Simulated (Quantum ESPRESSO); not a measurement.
WAu:

```
W Au
1.0
     0.00000    2.74798    2.74798
     2.74798    0.00000    2.74798
     2.74798    2.74798    0.00000
W Au
1 1
Direct
  0.00000 0.00000 0.00000
  0.75000 0.75000 0.75000
```

The cell was built by a generator and needn't be a form met in nature.

* Program: Quantum ESPRESSO 7.5
* Task: single point
* Functional: PBE
* Potentials or basis: SSSP 1.3 efficiency PBE
* Cutoff: 816 eV
* Density cutoff: 5987 eV
* k mesh: 8 × 8 × 8
* Occupations: fermi-dirac, width 0.05 eV
* Spin: no spin polarisation

On this cell: pressure 32.9 GPa; largest force zero by symmetry; band gap on the k mesh none (metal or under the smearing width).

The same run follows on a disturbed copy (atoms moved at random, drawn with an rms of 0.05 Å):

```
CELL_PARAMETERS angstrom
0.00000 2.74798 2.74798
2.74798 0.00000 2.74798
2.74798 2.74798 0.00000
ATOMIC_POSITIONS crystal
W 0.00387 0.99702 0.99291
Au 0.73836 0.75130 0.75806
```

Problem. What does the disturbed cell give?

Solution. The energy (extrapolated to zero smearing) moves by +20.8 meV/atom; pressure 33.3 GPa; largest force 1.351 eV/Å; band gap on the k mesh none (metal or under the smearing width).

Forces in eV/Å, atoms in the order of the input:
```
W    1.163 -0.117 -0.677
Au  -1.163  0.117  0.677
```

Stress tensor (GPa, compression positive):
```
33.09 -3.79 -0.46
-3.79 33.49  6.54
-0.46  6.54 33.35
```

Caveats: the pressure on the cell as given is tens of GPa (some runs).

Time and hardware: of two timed runs behind this (PBE single point; inputs of 2 atoms), the shorter took 41 s of wall time and the longer 4.6 min, on one thread of Arm Neoverse V1. Launch command: `OMP_NUM_THREADS=1 pw.x -in pw.in > pw.out`. The hosts were shared with other jobs.
